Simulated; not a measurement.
# GaAs: one candidate of a structure search, part 3 of 3

The task: take a trial cell of GaAs to zero force and stress.

DFT PBE+D3(BJ), scalar-relativistic, plane waves, PAW. Earlier steps stand in the parts before.

## Step 4: Full relaxation

The end of the coarse run is the new start.

The input, input.yaml:

```yaml
crystal:
  lattice:
    - [4.0338683935, 0.0, 0.0]
    - [-2.0169341968, 3.4934325043, 0.0]
    - [0.0, 0.0, 31.36]
  atoms:
    - { symbol: Ga, position: [0.3333333333, 0.6666666667, 0.2442592679] }
    - { symbol: Ga, position: [0.6666666667, 0.3333333333, 0.3511192641] }
    - { symbol: As, position: [0.0, 0.0, 0.2222963143] }
    - { symbol: As, position: [0.3333333333, 0.6666666667, 0.3302843373] }
  periodic: [true, true, false]
basis:
  ecutwfc: 420
kpoints:
  mp_grid: { grid: [12, 12, 1] }
hamiltonian:
  xc: pbe
  dispersion: d3bj
scf:
  occupations: { method: gaussian, width: 0.02 }
output:
  forces: true
  stress: true
  eigenvalues: true
  write_density: true
  write_potential: true
  elf: true
  volumetric_format: npy
relax:
  adjacent_minimum: "off"
  f_tol: 0.01
  max_steps: 80
  cell: { stress_2d_tol: 0.02 }
```

On the command line:

```bash
$ dft run input.yaml --threads 1 --pin off --max-ram 2560MiB --backend cpu --events-out ev --progress --plain --runs-dir out
```

Standard output, cut to the lines that bear on the results:

```text
Warning: RAYON_NUM_THREADS=1 ignored (pool sized by the plan → 1); use --threads N
[...]
Pseudopotentials: kind: paw
Pseudopotential: Ga, paw, valence charge 13, recommended cutoff 420 eV (normal), Ga.paw
Pseudopotential: As, paw, valence charge 15, recommended cutoff 420 eV (normal), As.paw
Functional definition: PBE
[...]
Crystal: 4 atoms, lattice volume = 441.927 Å³
Basis set: ecut = 420 eV, 8673 PW (Γ), exchange–correlation on 54×54×432 points (8 copies of the dense FFT grid, shifted against one another)
[...]
WARN: The input density's exchange-correlation potential varies sharply where the density is thin. Do not read a vacuum level from v_tot or v_xc, or from such a field of the output density. On a cell that repeats whose density bears no net charge and no dipole along the vacuum's axis use [...]
  cell:  # Å, volume = 440.7894 Å³
    - [4.028674763245337, 2.8830269838756316e-11, -3.646463647845803e-82]
    - [-2.0143373816476364, 3.4889346885413053, 1.6359233022299743e-82]
    - [-2.8348247597904593e-81, -1.681439453538505e-82, 31.36]
  atoms:
    - { symbol: Ga, position: [0.33333333333333337, 0.6666666666666666, 0.24417611659089536] }
    - { symbol: Ga, position: [0.6666666666666669, 0.3333333333333333, 0.35118023781258173] }
    - { symbol: As, position: [-1.8506072210957687e-17, -3.238621515533648e-17, 0.2222881282858097] }
    - { symbol: As, position: [0.33333333333333337, 0.6666666666666666, 0.3303147009107132] }
```

It took 3.8 min on 1 thread of Intel Xeon at 2.50GHz (Skylake/Cascade Lake), shared host; peak memory 0.69 GiB.

Step by step:

```csv
step,energy from step 1 (eV/cell),largest force component (eV/Å),area (Å²)
1,0.0000,0.0189,14.092
2,-0.0002,0.0098,14.069
3,-0.0002,0.0034,14.056
4,-0.0002,0.0034,14.056
```

Step 1 is the start. The plane-wave basis is chosen anew at step 4, where the geometry repeats and the energy can jump.

```
                                               before          after
                                 a (Å)          4.034          4.029
                                 b (Å)          4.034          4.029
                                 γ (°)          120.0          120.0
                        area (Å²/atom)           3.52           3.51
thickness between outermost nuclei (Å)           4.04           4.04
                 shortest distance (Å)          2.419          2.416
                           layer group  p3m1 (No. 69)  p3m1 (No. 69)
```

Density in a lattice plane of the grid's cell (edges 4.03 and 31.36 Å, at 0.667 of the third edge), which holds Ga and As.

Ten even steps from ' ' (0.00 e/Å³) to '@' (36.09 e/Å³):
```
            
            
            
            
            
            
            
            
            
            
            
            
            
            
    @@      
            
            
            
            
            
```
Columns run along the first of these edges and rows up along the second, over one cell in 6 and 20 even steps from the bottom left corner. Atoms in the plane (fractional): Ga at (0.33, 0.24), As at (0.33, 0.33).

ELF in the same plane.

Ten even steps from '0' (0.00) to '9' (0.74):
```
000000
000000
000000
000000
000000
000000
000000
000000
000000
000000
000000
222222
786874
389830
623266
632368
000001
000000
000000
000000
```
Columns run along the first of these edges and rows up along the second, over one cell in 6 and 20 even steps from the bottom left corner. Atoms in the plane (fractional): Ga at (0.33, 0.24), As at (0.33, 0.33).

Both are smooth fields of the valence electrons: close to the nuclei they are not physical.

The highest ELF values outside the cores: 0.86 beside As, off the lines to its neighbours, 1.4 Å from As; 0.76 on the As–Ga line, 1.1 Å from As.

## Step 5: Changing settings: accuracy high

The input, input.yaml:

```yaml
crystal:
  lattice:
    - [4.0286747632, 0.0, 0.0]
    - [-2.0143373816, 3.4889346885, 0.0]
    - [0.0, 0.0, 31.36]
  atoms:
    - { symbol: Ga, position: [0.3333333333, 0.6666666667, 0.2441761166] }
    - { symbol: Ga, position: [0.6666666667, 0.3333333333, 0.3511802378] }
    - { symbol: As, position: [0.0, 0.0, 0.2222881283] }
    - { symbol: As, position: [0.3333333333, 0.6666666667, 0.3303147009] }
  periodic: [true, true, false]
basis:
  ecutwfc: 420
kpoints:
  mp_grid: { grid: [12, 12, 1] }
hamiltonian:
  xc: pbe
  dispersion: d3bj
scf:
  occupations: { method: gaussian, width: 0.02 }
output:
  forces: true
  eigenvalues: true
  stress: true
accuracy: high
```

On the command line:

```bash
$ dft run input.yaml --threads 1 --pin off --max-ram 2560MiB --backend cpu --events-out ev --progress --plain --runs-dir out
```

Standard output, cut to the lines that bear on the results:

```text
Warning: RAYON_NUM_THREADS=1 ignored (pool sized by the plan → 1); use --threads N
[...]
[... 4 set-up lines as earlier in the session ...]
[...]
Crystal: 4 atoms, lattice volume = 440.789 Å³
[...]
  atom   2  Ga     0.00000000     0.00000000     0.00133076
  atom   3  As     0.00000000    -0.00000000    -0.00339860
  atom   4  As     0.00000000    -0.00000000     0.00249335
[...]
--- 2D stress c σ (N/m, compression-positive) ---
        0.009559       0.000000       0.000000
        0.000000       0.009559       0.000000
        0.000000       0.000000       0.000000
  P = ½ c Tr σ = 0.0096 N/m
--- Band table (eV; the first three rows and the last of 19) ---
[...]
  ° read free of the cell's end (the report's vacuum.weakly_bound_levels)
```

Wall time 66 s (1 thread of Intel Xeon at 2.50GHz (Skylake/Cascade Lake), shared host); peak memory 0.7 GiB.

| run | ending | energy change | gap (eV) | force (eV/Å) | cycles | time |
| --- | --- | --- | --- | --- | --- | --- |
| step 4 | converged | 0 | 0.39 | 0.00 | - | 3.8 min |
| variant | converged | 0.0 meV/atom | 0.39 | 0.00 | 14 | 66 s |

The changed input (accuracy level) leaves the energy the same to the digits printed.

## Step 6: Outcome

The summary covers parts 1 to 3. Changes of volume or cell count from the first structure of part 1.

| quantity | value |
| --- | --- |
| symmetry at the end (tolerance 0.02 Å) | layer group p3m1 (No. 69) |
| relaxed cell | a = 4.029 Å, b = 4.029 Å, γ = 120.0° |
| area | 3.51 Å²/atom |
| thickness between outermost nuclei | 4.04 Å |
| energy over the elements | +0.14 eV/atom |
| gap on the mesh | 0.39 eV |

The layer group p3m1 (No. 69) is kept, and the area per atom shrinks by 10.1 % from the first guess. The formation energy is positive, so the separate elements lie lower. No finished test with a distortion of lower symmetry is shown, so the end may be a saddle point.
